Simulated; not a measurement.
# TaAl2N3: from a guess to a relaxed structure

Where does this trial cell of TaAl2N3 go when cell and atoms are let free?

Method: DFT PBE, scalar-relativistic, plane waves, PAW.

## (1) The structure to begin with

It takes space group P6_3/mmc (No. 194, hexagonal). Conventional cell: a = 3.351 Å, b = 3.351 Å, c = 16.219 Å, α = 90.00°, β = 90.00°, γ = 120.00°. Around Ta (site symmetry -3m) lie 6 N at 2.36 Å and 2 Al at 2.70 Å. Around Al (site symmetry 3m) lie 6 N at 2.36 Å and 1 Al at 2.70 Å and 1 Ta at 2.70 Å. Around N (site symmetry 3m) lie 3 Ta at 2.36 Å and 3 Al at 2.36 Å. Around N (site symmetry -6m2) lie 6 Al at 2.36 Å.

Structure file:

```xyz
12
Lattice="3.3507 0.0000 0.0000 -1.6754 2.9018 0.0000 0.0000 0.0000 16.2194" Properties=species:S:1:pos:R:3 pbc="T T T"
Ta    0.0000    0.0000    8.1097
Ta    0.0000    0.0000    0.0000
Al    0.0000    0.0000   13.5161
Al    0.0000    0.0000    2.7032
Al    0.0000    0.0000    5.4065
Al    0.0000    0.0000   10.8129
N     0.0000    1.9345   14.8678
N     0.0000    1.9345    4.0548
N     0.0000    1.9345    9.4613
N     1.6754    0.9673    1.3516
N     1.6754    0.9673    6.7581
N     1.6754    0.9673   12.1645
```

The start is an ordering of an alloy on its end members' structure types: elements ordered on the sites of the TaN type, Ta/Al on Ta (P6_3/mmc, No. 194).

## (2) A first look at the guess

input.yaml

```yaml
crystal:
  lattice:
    - [3.35072915, 0.0, 0.0]
    - [-1.67536458, 2.90181657, 0.0]
    - [0.0, 0.0, 16.21936585]
  atoms:
    - { symbol: Ta, position: [0.0, 0.0, 0.5] }
    - { symbol: Ta, position: [0.0, 0.0, 0.0] }
    - { symbol: Al, position: [0.0, 0.0, 0.83333333] }
    - { symbol: Al, position: [0.0, 0.0, 0.16666667] }
    - { symbol: Al, position: [0.0, 0.0, 0.33333333] }
    - { symbol: Al, position: [0.0, 0.0, 0.66666667] }
    - { symbol: "N", position: [0.33333333, 0.66666667, 0.91666667] }
    - { symbol: "N", position: [0.33333333, 0.66666667, 0.25] }
    - { symbol: "N", position: [0.33333333, 0.66666667, 0.58333333] }
    - { symbol: "N", position: [0.66666667, 0.33333333, 0.08333333] }
    - { symbol: "N", position: [0.66666667, 0.33333333, 0.41666667] }
    - { symbol: "N", position: [0.66666667, 0.33333333, 0.75] }
basis:
  ecutwfc: 420
kpoints:
  mp_grid: { grid: [6, 6, 1] }
hamiltonian:
  xc: pbe
scf:
  occupations: { method: gaussian, width: 0.1 }
  lower_state_search: "off"
output:
  forces: true
  stress: true
  eigenvalues: true
```

The run is started by

```
dft run input.yaml --threads 1 --pin off --max-ram 2560MiB --backend cpu --events-out ev --progress --plain --runs-dir out
```

The program printed, cut to the lines that bear on the results:

```text
Warning: RAYON_NUM_THREADS=1 ignored (pool sized by the plan → 1); use --threads N
[...]
Pseudopotentials: kind: paw
Pseudopotential: Ta, paw, valence charge 13, recommended cutoff 420 eV (normal), Ta.paw
Pseudopotential: Al, paw, valence charge 3, recommended cutoff 420 eV (normal), Al.paw
Pseudopotential: N, paw, valence charge 5, recommended cutoff 420 eV (normal), N.paw
Functional definition: PBE
[...]
Crystal: 12 atoms, lattice volume = 157.704 Å³
Basis set: ecut = 420 eV, 3103 PW (Γ), exchange–correlation on 48×48×240 points (8 copies of the dense FFT grid, shifted against one another)
Bands: 46, of which v1, the nominal top of the filled ones, is band 34 counted from 1 (33 counted from 0)
Symmetry: 24 space group operations
[...]
Entropy (-TS):   -0.015915 eV (-1.326 meV/atom)
Fermi energy:    10.465744 eV
[...]
--- Forces (eV/Å), atoms counted from 1 ---
  atom   1  Ta     0.00000000    -0.00000000     0.00000000
  atom   2  Ta    -0.00000000     0.00000000    -0.00000000
  atom   3  Al    -0.00000000    -0.00000000    -0.49595464
  atom   4  Al     0.00000000     0.00000000     0.49595464
  atom   5  Al     0.00000000    -0.00000000    -0.49595464
  atom   6  Al    -0.00000000     0.00000000     0.49595464
  atom   7  N     -0.00000000    -0.00000000    -0.34731600
  atom   8  N      0.00000000    -0.00000000     0.00000000
[...]
--- Stress (GPa, compression-positive) ---
      -41.676848       0.000000       0.000000
        0.000000     -41.676848       0.000000
        0.000000       0.000000     -28.107769
  P = ⅓ Tr σ = -37.1538 GPa (-371.538 kbar)
--- Band table (eV; the first three rows and the last of 7) ---
[...]
```

Wall time 2.9 s (1 thread of Arm Neoverse V2, shared host); peak memory 0.4 GiB.

From the probe: pressure -37.2 GPa, largest force 0.50 eV/Å, gap on this mesh none (metal). A guess like this is first relaxed loosely on the coarse mesh.

## (3) Spin check on a coarse mesh

input.yaml, as its differences from that of step 2:

```diff
@@ -6,4 +6,4 @@
   atoms:
-    - { symbol: Ta, position: [0.0, 0.0, 0.5] }
-    - { symbol: Ta, position: [0.0, 0.0, 0.0] }
+    - { symbol: Ta, position: [0.0, 0.0, 0.5], spin: 1.0 }
+    - { symbol: Ta, position: [0.0, 0.0, 0.0], spin: 1.0 }
     - { symbol: Al, position: [0.0, 0.0, 0.83333333] }
@@ -31 +31,4 @@
   eigenvalues: true
+  populations: true
+magnetization:
+  spin_polarized: true
```

The run is started by

```
dft run input.yaml --threads 1 --pin off --max-ram 2560MiB --backend cpu --events-out ev --progress --plain --runs-dir out
```

The program printed, cut to the lines that bear on the results:

```text
[...]
SCF converged after 17 iterations
Magnetization: 0.0000 μB (34.0000 up, 34.0000 down)
Absolute magnetization: 0.0000 μB (∫|ρ↑−ρ↓|, with the PAW one-centre terms)
Spin contamination: 0.0000 ħ² per cell (⟨S²⟩ above its minimum at these occupations)
[...]
Free energy (F): -24321.427124 eV
[...]
E sigma→0 (E₀):  -24321.419166 eV
Entropy (-TS):   -0.015915 eV (-1.326 meV/atom)
Fermi energy:    10.465750 eV
[...]
  site symbol       q [e]    m [muB]
     0     Ta     12.0910     0.0000
     1     Ta     12.0910     0.0000
     2     Al      2.1579    -0.0000
     3     Al      2.1579    -0.0000
     4     Al      2.1579    -0.0000
     5     Al      2.1579    -0.0000
     6      N      5.7759     0.0000
     7      N      5.8170    -0.0000
     8      N      5.7759     0.0000
     9      N      5.7759     0.0000
    10      N      5.7759     0.0000
    11      N      5.8170    -0.0000
  spilling = 0.006596 (of n_electrons = 68.000000)
```

Run time: 12 s. Hardware: 1 thread of Arm Neoverse V2, shared host; peak memory 0.46 GiB.

Site by site:

```
atom  Löwdin electrons
 Ta1             12.09
 Ta2             12.09
 Al3              2.16
 Al4              2.16
 Al5              2.16
 Al6              2.16
  N7              5.78
  N8              5.82
  N9              5.78
 N10              5.78
 N11              5.78
 N12              5.82
```

The Löwdin counts miss 0.45 of the 68 electrons, which the atomic orbitals do not span, so they are no charges.

The same cell is solved with trial moments on Ta. The largest site moment that stays is 0.00 μB and the cell's total 0.00 μB. The workflow keeps spin only above 0.25 μB on a site, so the next run goes without spin.

(Part 1 of 3 ends here.)
